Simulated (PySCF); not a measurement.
**GeH2 (SMILES [H][Ge][H]) at 5 levels**

We compute a comparison of 5 runs (PBE0/STO-3G, MP2/STO-3G, CCSDTQ/STO-3G, CISD/STO-3G, FCI/STO-3G) of GeH2. Input form: a Python script.

Program for the calculation: PySCF 2.14.0.

13 further runs of the same task are left out: 1 that didn't finish, 12 set aside as unsound or not needed.

**1. The molecule**

GeH2 has 3 atoms, charge 0, and is taken as a singlet. As SMILES, `[H][Ge][H]`. The Ge1–H3 distance was set to 3.536 Å, away from the relaxed value. At this shape a bond of the SMILES string is far longer than usual.

Bond lengths: Ge1–H2 1.609 Å.

**2. A single-point energy at PBE0/STO-3G (run 1)**

File job.py:

```python
from pyscf import gto, dft

mol = gto.Mole()
mol.atom = '''
Ge     2.521361    -0.098559    -4.114642
H      4.589194    -0.115132    -1.885786
H     -2.085180     0.050777     0.722971
'''
mol.max_memory = 1860
mol.verbose = 3
mol.basis = 'sto-3g'
mol.unit = 'bohr'
mol.build()

calc0 = dft.RKS(mol)
calc0.xc = 'pbe0'
calc0.conv_tol = 1e-10
calc0.grids.level = 5
calc0.kernel()
if not calc0.converged:
    calc0 = calc0.newton().run(calc0.mo_coeff, calc0.mo_occ)

e_final = calc0.e_tot
print('E(%s) = %.9f' % ('PBE0', e_final))
```

The run is started by

```
OMP_NUM_THREADS=1 python job.py
```

Standard output:

```text
converged SCF energy = -2053.6721524939
E(PBE0) = -2053.672152494
```

Wall time 2.8 s (1 thread of Arm Neoverse V2, shared host); peak memory 0.18 GiB.

**3. The energy at MP2/STO-3G (run 2)**

File run.py:

```python
from pyscf import gto, scf, mp

molecule = gto.M(
    atom=[
    ('Ge', (1.334247, -0.052155, -2.177375)),
    ('H', (2.428497, -0.060925, -0.997915)),
    ('H', (-1.103430, 0.026870, 0.382580)),
],
    charge=0,
    max_memory=1860,
    basis='sto-3g',
    verbose=3,
)

mf = scf.RHF(molecule)
mf.conv_tol = 1e-10
mf.kernel()
if not mf.converged:
    mf = mf.newton().run(mf.mo_coeff, mf.mo_occ)

pt = mp.MP2(mf, frozen=9).run()
e_tot = pt.e_tot
print('E(%s) = %.9f' % ('MP2', e_tot))
```

The run is started by

```
OMP_NUM_THREADS=1 python run.py
```

Standard output:

```text
converged SCF energy = -2052.51206307441
E(RMP2) = -2052.64763429038  E_corr = -0.135571215975077
E(SCS-RMP2) = -2052.67407723555  E_corr = -0.162014161144678
E(MP2) = -2052.647634290
```

Run time: 0.6 s. Hardware: 1 thread of Arm Neoverse V2, shared host; peak memory 0.12 GiB.

Run 3 isn't shown in full; the table further down has it.

**4. The energy at CISD/STO-3G (run 4)**

File job.py:

```python
from pyscf import gto, ci

mol = gto.M(
    atom=[
    ('Ge', (1.334247, -0.052155, -2.177375)),
    ('H', (2.428497, -0.060925, -0.997915)),
    ('H', (-1.103430, 0.026870, 0.382580)),
],
    verbose=4,
    charge=0,
    basis='sto-3g',
    max_memory=1860,
)

mf = mol.RHF()
mf.conv_tol = 1e-10
mf.kernel()
if not mf.converged:
    mf = mf.newton().run(mf.mo_coeff, mf.mo_occ)

cisd = ci.CISD(mf, frozen=9)
cisd.kernel()
e_final = cisd.e_tot
print('Final energy', e_final)
```

The run is started by

```
OMP_NUM_THREADS=1 python job.py
```

Standard output:

```text
PySCF version 2.14.0

[INPUT] num. atoms = 3
[INPUT] num. electrons = 34
[INPUT] charge = 0
[INPUT] spin (= nelec alpha-beta = 2S) = 0
[INPUT] symmetry False subgroup None
[INPUT] Mole.unit = angstrom
[INPUT] Symbol           X                Y                Z      unit          X                Y                Z       unit  Magmom
[INPUT]  1 Ge     1.334247000000  -0.052155000000  -2.177375000000 AA    2.521361412523  -0.098558666027  -4.114642420475 Bohr   0.0
[INPUT]  2 H      2.428497000000  -0.060925000000  -0.997915000000 AA    4.589194224328  -0.115131564139  -1.885786045595 Bohr   0.0
[INPUT]  3 H     -1.103430000000   0.026870000000   0.382580000000 AA   -2.085180497629   0.050776940967   0.722971420736 Bohr   0.0

nuclear repulsion = 15.4536579046617
number of shells = 10
number of NR pGTOs = 60
number of NR cGTOs = 20
basis = sto-3g
ecp = {}

******** <class 'pyscf.scf.hf.RHF'> ********
method = RHF
initial guess = minao
damping factor = 0
level_shift factor = 0
DIIS = <class 'pyscf.scf.diis.CDIIS'>
diis_start_cycle = 1
diis_space = 8
diis_damp = 0
SCF conv_tol = 1e-10
SCF conv_tol_grad = None
SCF max_cycles = 50
direct_scf = True
direct_scf_tol = 1e-13
Set gradient conv threshold to 1e-05
Initial guess from minao.
init E= -2049.53660942749
  HOMO = -0.252053558870589  LUMO = -0.243890164868769  gap/eV = 0.22214
cycle= 1 E= -2052.25251233197  delta_E= -2.72  |g|= 0.444  |ddm|= 2.21
  HOMO = -0.101749356763415  LUMO = 0.116508074443309  gap/eV = 5.93909
cycle= 2 E= -2052.38190066571  delta_E= -0.129  |g|= 0.222  |ddm|=  2.6
  HOMO = -0.0333249778513574  LUMO = 0.0730445687315422  gap/eV = 2.89446
cycle= 3 E= -2052.49883551797  delta_E= -0.117  |g|= 0.116  |ddm|= 1.68
  HOMO = -0.0771632349773775  LUMO = 0.098382071424481  gap/eV = 4.77683
cycle= 4 E= -2052.51006950836  delta_E= -0.0112  |g|= 0.0436  |ddm|= 0.222
  HOMO = -0.0915758486206783  LUMO = 0.102029138175654  gap/eV = 5.26826
cycle= 5 E= -2052.51203062057  delta_E= -0.00196  |g|= 0.00471  |ddm|= 0.154
  HOMO = -0.091308651253046  LUMO = 0.102665103247841  gap/eV = 5.27829
cycle= 6 E= -2052.51206094913  delta_E= -3.03e-05  |g|= 0.00128  |ddm|= 0.0225
  HOMO = -0.0911395369732405  LUMO = 0.10228258309063  gap/eV = 5.26328
cycle= 7 E= -2052.5120630305  delta_E= -2.08e-06  |g|= 0.000186  |ddm|= 0.00513
  HOMO = -0.091162752677403  LUMO = 0.102263859026211  gap/eV = 5.26341
cycle= 8 E= -2052.51206307196  delta_E= -4.15e-08  |g|= 4.07e-05  |ddm|= 0.000643
  HOMO = -0.0911897640233739  LUMO = 0.102282935847554  gap/eV = 5.26466
cycle= 9 E= -2052.51206307421  delta_E= -2.25e-09  |g|= 1.22e-05  |ddm|= 0.000183
  HOMO = -0.0911794519185347  LUMO = 0.102274726624453  gap/eV = 5.26416
cycle= 10 E= -2052.51206307439  delta_E= -1.76e-10  |g|= 3.48e-06  |ddm|= 3.8e-05
  HOMO = -0.0911794569127816  LUMO = 0.102275407907958  gap/eV = 5.26418
cycle= 11 E= -2052.51206307441  delta_E= -2.27e-11  |g|= 1.1e-06  |ddm|= 1.47e-05
  HOMO = -0.0911794452440781  LUMO = 0.102275236963404  gap/eV = 5.26417
Extra cycle  E= -2052.51206307441  delta_E= 9.09e-13  |g|= 7e-07  |ddm|= 2.58e-06
converged SCF energy = -2052.51206307441

******** <class 'pyscf.ci.cisd.RCISD'> ********
CISD nocc = 8, nmo = 11
frozen orbitals 9
max_cycle = 50
direct = 0
conv_tol = 1e-09
max_cycle = 50
max_space = 12
lindep = 0
nroots = 1
Init t2, MP2 energy = -0.135571272481376
RCISD converged
E(RCISD) = -2052.704587713291  E_corr = -0.1925246388830076
Final energy -2052.704587713291
```

Run time: 0.62 s. Hardware: 1 thread of Arm Neoverse V2, shared host; peak memory 0.12 GiB.

**5. A single-point energy at FCI/STO-3G (run 5)**

File geometry.xyz:

```xyz
3
GeH2
Ge     1.334247    -0.052155    -2.177375
H      2.428497    -0.060925    -0.997915
H     -1.103430     0.026870     0.382580
```

File run.py:

```python
from pyscf import gto, mcscf
from pyscf import fci

molecule = gto.M(
    atom='geometry.xyz',
    basis='sto-3g',
    max_memory=1860,
    verbose=4,
)

myscf = molecule.RHF()
myscf.conv_tol = 1e-10
myscf.kernel()
if not myscf.converged:
    myscf = myscf.newton().run(myscf.mo_coeff, myscf.mo_occ)

cas = mcscf.CASCI(myscf, myscf.mo_coeff.shape[-1] - 9, (molecule.nelec[0] - 9, molecule.nelec[1] - 9))  # full CI above the frozen core
cas.fcisolver = fci.direct_spin0.FCI(molecule)  # even spin states alone
cas.kernel()
print('<S^2> = %.4f' % cas.fcisolver.spin_square(cas.ci, cas.ncas, cas.nelecas)[0])
e_final = cas.e_tot
print(f'total energy: {e_final:.8f} hartree')
```

The run is started by

```
OMP_NUM_THREADS=1 python run.py
```

Standard output:

```text
PySCF version 2.14.0

[INPUT] num. atoms = 3
[INPUT] num. electrons = 34
[INPUT] charge = 0
[INPUT] spin (= nelec alpha-beta = 2S) = 0
[INPUT] symmetry False subgroup None
[INPUT] Mole.unit = angstrom
[INPUT] Symbol           X                Y                Z      unit          X                Y                Z       unit  Magmom
[INPUT]  1 Ge     1.334247000000  -0.052155000000  -2.177375000000 AA    2.521361412523  -0.098558666027  -4.114642420475 Bohr   0.0
[INPUT]  2 H      2.428497000000  -0.060925000000  -0.997915000000 AA    4.589194224328  -0.115131564139  -1.885786045595 Bohr   0.0
[INPUT]  3 H     -1.103430000000   0.026870000000   0.382580000000 AA   -2.085180497629   0.050776940967   0.722971420736 Bohr   0.0

nuclear repulsion = 15.4536579046617
number of shells = 10
number of NR pGTOs = 60
number of NR cGTOs = 20
basis = sto-3g
ecp = {}

******** <class 'pyscf.scf.hf.RHF'> ********
method = RHF
initial guess = minao
damping factor = 0
level_shift factor = 0
DIIS = <class 'pyscf.scf.diis.CDIIS'>
diis_start_cycle = 1
diis_space = 8
diis_damp = 0
SCF conv_tol = 1e-10
SCF conv_tol_grad = None
SCF max_cycles = 50
direct_scf = True
direct_scf_tol = 1e-13
Set gradient conv threshold to 1e-05
[... 1 set-up line as earlier in the session ...]
init E= -2049.53660942749
  HOMO = -0.252053558870589  LUMO = -0.243890164868769  gap/eV = 0.22214
cycle= 1 E= -2052.25251233197  delta_E= -2.72  |g|= 0.444  |ddm|= 2.21
  HOMO = -0.101749356763415  LUMO = 0.116508074443309  gap/eV = 5.93909
cycle= 2 E= -2052.38190066571  delta_E= -0.129  |g|= 0.222  |ddm|=  2.6
  HOMO = -0.0333249778513574  LUMO = 0.0730445687315422  gap/eV = 2.89446
cycle= 3 E= -2052.49883551797  delta_E= -0.117  |g|= 0.116  |ddm|= 1.68
  HOMO = -0.0771632349773775  LUMO = 0.098382071424481  gap/eV = 4.77683
cycle= 4 E= -2052.51006950836  delta_E= -0.0112  |g|= 0.0436  |ddm|= 0.222
  HOMO = -0.0915758486206783  LUMO = 0.102029138175654  gap/eV = 5.26826
cycle= 5 E= -2052.51203062057  delta_E= -0.00196  |g|= 0.00471  |ddm|= 0.154
  HOMO = -0.091308651253046  LUMO = 0.102665103247841  gap/eV = 5.27829
cycle= 6 E= -2052.51206094913  delta_E= -3.03e-05  |g|= 0.00128  |ddm|= 0.0225
  HOMO = -0.0911395369732405  LUMO = 0.10228258309063  gap/eV = 5.26328
cycle= 7 E= -2052.5120630305  delta_E= -2.08e-06  |g|= 0.000186  |ddm|= 0.00513
  HOMO = -0.091162752677403  LUMO = 0.102263859026211  gap/eV = 5.26341
cycle= 8 E= -2052.51206307196  delta_E= -4.15e-08  |g|= 4.07e-05  |ddm|= 0.000643
  HOMO = -0.0911897640233739  LUMO = 0.102282935847554  gap/eV = 5.26466
cycle= 9 E= -2052.51206307421  delta_E= -2.25e-09  |g|= 1.22e-05  |ddm|= 0.000183
  HOMO = -0.0911794519185347  LUMO = 0.102274726624453  gap/eV = 5.26416
cycle= 10 E= -2052.51206307439  delta_E= -1.76e-10  |g|= 3.48e-06  |ddm|= 3.8e-05
  HOMO = -0.0911794569127816  LUMO = 0.102275407907958  gap/eV = 5.26418
cycle= 11 E= -2052.51206307441  delta_E= -2.27e-11  |g|= 1.1e-06  |ddm|= 1.47e-05
  HOMO = -0.0911794452440781  LUMO = 0.102275236963404  gap/eV = 5.26417
Extra cycle  E= -2052.51206307441  delta_E= 9.09e-13  |g|= 7e-07  |ddm|= 2.58e-06
converged SCF energy = -2052.51206307441

******** <class 'pyscf.mcscf.casci.CASCI'> ********
CAS (8e+8e, 11o), ncore = 9, nvir = 0
natorb = False
canonicalization = True
sorting_mo_energy = False
******** <class 'pyscf.fci.direct_spin0.FCISolver'> ********
max. cycles = 100
conv_tol = 1e-10
davidson only = False
linear dependence = 1e-14
level shift = 0.001
max iter space = 12
nroots = 1
pspace_size = 400
spin = None
Density matrix diagonal elements [1.99940751 1.9998933  1.99989895 1.99699943 1.99993843 1.97106052
 1.94763178 1.15537758 0.84705126 0.04332641 0.03941483]
CASCI converged
CASCI E = -2052.72253497620  E(CI) = -98.7507641199395  S^2 = 0.0000000
<S^2> = 0.0000
total energy: -2052.72253498 hartree
```

Run time: 1.4 s. Hardware: 1 thread of Arm Neoverse V2, shared host; peak memory 0.12 GiB.

**6. All runs side by side**

| run | level | integration grid | frozen core orbitals | energy (Eh) | dipole moment (D) of the reference | HOMO energy (eV) | LUMO energy (eV) | wall time |
| --- | --- | --- | --- | --- | --- | --- | --- | --- |
| 1 | PBE0/STO-3G | 5 | – | -2053.672152 | 2.75 | -1.78 | -0.20 | 2.8 s |
| 2 | MP2/STO-3G | – | 9 | -2052.647634 | 4.14 | -2.48 | 2.78 | 0.6 s |
| 3 | CCSDTQ/STO-3G | – | 9 | -2052.722536 | 4.14 | -2.48 | 2.78 | 4.5 s |
| 4 | CISD/STO-3G | – | 9 | -2052.704588 | 4.14 | -2.48 | 2.78 | 0.62 s |
| 5 | FCI/STO-3G | – | 9 | -2052.722535 | 4.14 | -2.48 | 2.78 | 1.4 s |

**7. Outcome**

| quantity | value |
| --- | --- |
| run 5: total energy | -2052.72253 Eh |
| run 5: dipole moment (Hartree–Fock density) | 4.14 D |
| run 5: HOMO energy (Hartree–Fock orbitals) | -2.48 eV |
| run 5: LUMO energy (Hartree–Fock orbitals) | 2.78 eV |
| run 5: HOMO–LUMO gap (Hartree–Fock orbitals) | 5.26 eV |
| run 5: correlation energy (9 core orbitals frozen) | -210.5 mEh |

**Reading.** Against full CI in this basis: MP2 +74.9 mEh; CCSDTQ -0.0 mEh; CISD +17.9 mEh. In runs 1, 2, 3, 4, 5 the basis is minimal, so the values are rough. In runs 1, 2, 4 a closed-shell determinant meets a far-stretched bond, which it describes badly. All runs together took 9.9 s, the longest 4.5 s.
